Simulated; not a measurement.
# C2H13NOSi2: the cost of one run

Computed with an electronic-structure code, Gaussian basis. Level: PBE0-D4, def2-SVP first, then def2-TZVP.

151 further runs of the same task are left out: 151 set aside as unsound or not needed.

### Step 1. The system as given

The guess: 19 atoms, charge 0, spin multiplicity 1.

Atoms are counted from 1 here; the program's logs count them from 0.

Bond lengths: Si1–N2 1.828 Å, Si1–H5 1.449 Å, Si1–H6 1.449 Å, Si1–H7 1.486 Å, N2–C3 1.447 Å, N2–C4 1.447 Å, N2–H8 1.237 Å, C3–H11 1.093 Å, C3–H12 1.087 Å, C3–H13 1.095 Å, C4–H14 1.095 Å, C4–H15 1.087 Å, C4–H16 1.093 Å, H8–O9 1.232 Å, O9–Si10 1.594 Å, Si10–H17 1.472 Å, Si10–H18 1.465 Å, Si10–H19 1.473 Å. Angles: N2–Si1–H5 108.7°, N2–Si1–H6 108.5°, N2–Si1–H7 100.8°, H5–Si1–H6 125.8°, H5–Si1–H7 105.0°, H6–Si1–H7 105.1°, Si1–N2–C3 116.1°, Si1–N2–C4 116.1°, Si1–N2–H8 84.8°, C3–N2–C4 111.7°, C3–N2–H8 112.4°, C4–N2–H8 113.1°, N2–C3–H11 110.4°, N2–C3–H12 109.3°, N2–C3–H13 111.3°, H11–C3–H12 108.7°, H11–C3–H13 108.4°, H12–C3–H13 108.6° and more.

Geometry (Å):

```csv
atom,x (Å),y (Å),z (Å)
Si1,-0.4924,1.6140,-0.2014
N2,0.7497,0.2745,-0.1476
C3,1.3318,-0.1052,-1.4167
C4,1.7508,0.3749,0.8925
H5,-1.3576,1.3992,-1.3440
H6,-0.9297,1.8903,1.1522
H7,0.3613,2.7710,-0.5767
H8,-0.2055,-0.4463,0.1663
O9,-1.4206,-0.4254,0.3708
Si10,-2.3599,-1.6833,0.6481
H11,1.8901,-1.0393,-1.3156
H12,0.5395,-0.2509,-2.1468
H13,2.0133,0.6665,-1.7891
H14,2.4657,1.1764,0.6805
H15,1.2643,0.5858,1.8413
H16,2.3022,-0.5642,0.9833
H17,-2.5534,-2.4489,-0.5947
H18,-3.6550,-1.2349,1.1652
H19,-1.6946,-2.5543,1.6324
```

Distances that are to change: Si1–O9 2.31 Å, N2–H8 1.24 Å, Si1–N2 1.83 Å, H8–O9 1.23 Å.

### Step 2. Constrained relaxation of the guess

hold/in.yaml

```yaml
crystal:
  periodic: [false, false, false]
  atoms:
    - {symbol: Si, position_ang: [-0.492400, 1.614000, -0.201400]}
    - {symbol: N, position_ang: [0.749700, 0.274500, -0.147600]}
    - {symbol: C, position_ang: [1.331800, -0.105200, -1.416700]}
    - {symbol: C, position_ang: [1.750800, 0.374900, 0.892500]}
    - {symbol: H, position_ang: [-1.357600, 1.399200, -1.344000]}
    - {symbol: H, position_ang: [-0.929700, 1.890300, 1.152200]}
    - {symbol: H, position_ang: [0.361300, 2.771000, -0.576700]}
    - {symbol: H, position_ang: [-0.205500, -0.446300, 0.166300]}
    - {symbol: O, position_ang: [-1.420600, -0.425400, 0.370800]}
    - {symbol: Si, position_ang: [-2.359900, -1.683300, 0.648100]}
    - {symbol: H, position_ang: [1.890100, -1.039300, -1.315600]}
    - {symbol: H, position_ang: [0.539500, -0.250900, -2.146800]}
    - {symbol: H, position_ang: [2.013300, 0.666500, -1.789100]}
    - {symbol: H, position_ang: [2.465700, 1.176400, 0.680500]}
    - {symbol: H, position_ang: [1.264300, 0.585800, 1.841300]}
    - {symbol: H, position_ang: [2.302200, -0.564200, 0.983300]}
    - {symbol: H, position_ang: [-2.553400, -2.448900, -0.594700]}
    - {symbol: H, position_ang: [-3.655000, -1.234900, 1.165200]}
    - {symbol: H, position_ang: [-1.694600, -2.554300, 1.632400]}
basis:
  gaussian: {orbitals: def2-SVP}
hamiltonian: {xc: pbe0, dispersion: d4}
relax: {f_tol: 0.04, max_steps: 150, escape_saddle: false, constraints: [{distance: [0, 8]}, {distance: [1, 7]}, {distance: [0, 1]}, {distance: [7, 8]}]}
```

Started as:

```sh
$ dft run in.yaml --threads 4 --pin off --events-out ev --progress --plain --max-ram 41984MiB --backend cuda --devices 0, --max-vram 37GiB
```

**Question.** How long does this run take on 1 × a share of an NVIDIA H100 with 4 threads of AMD EPYC 7R13, shared host?

About 28 s.
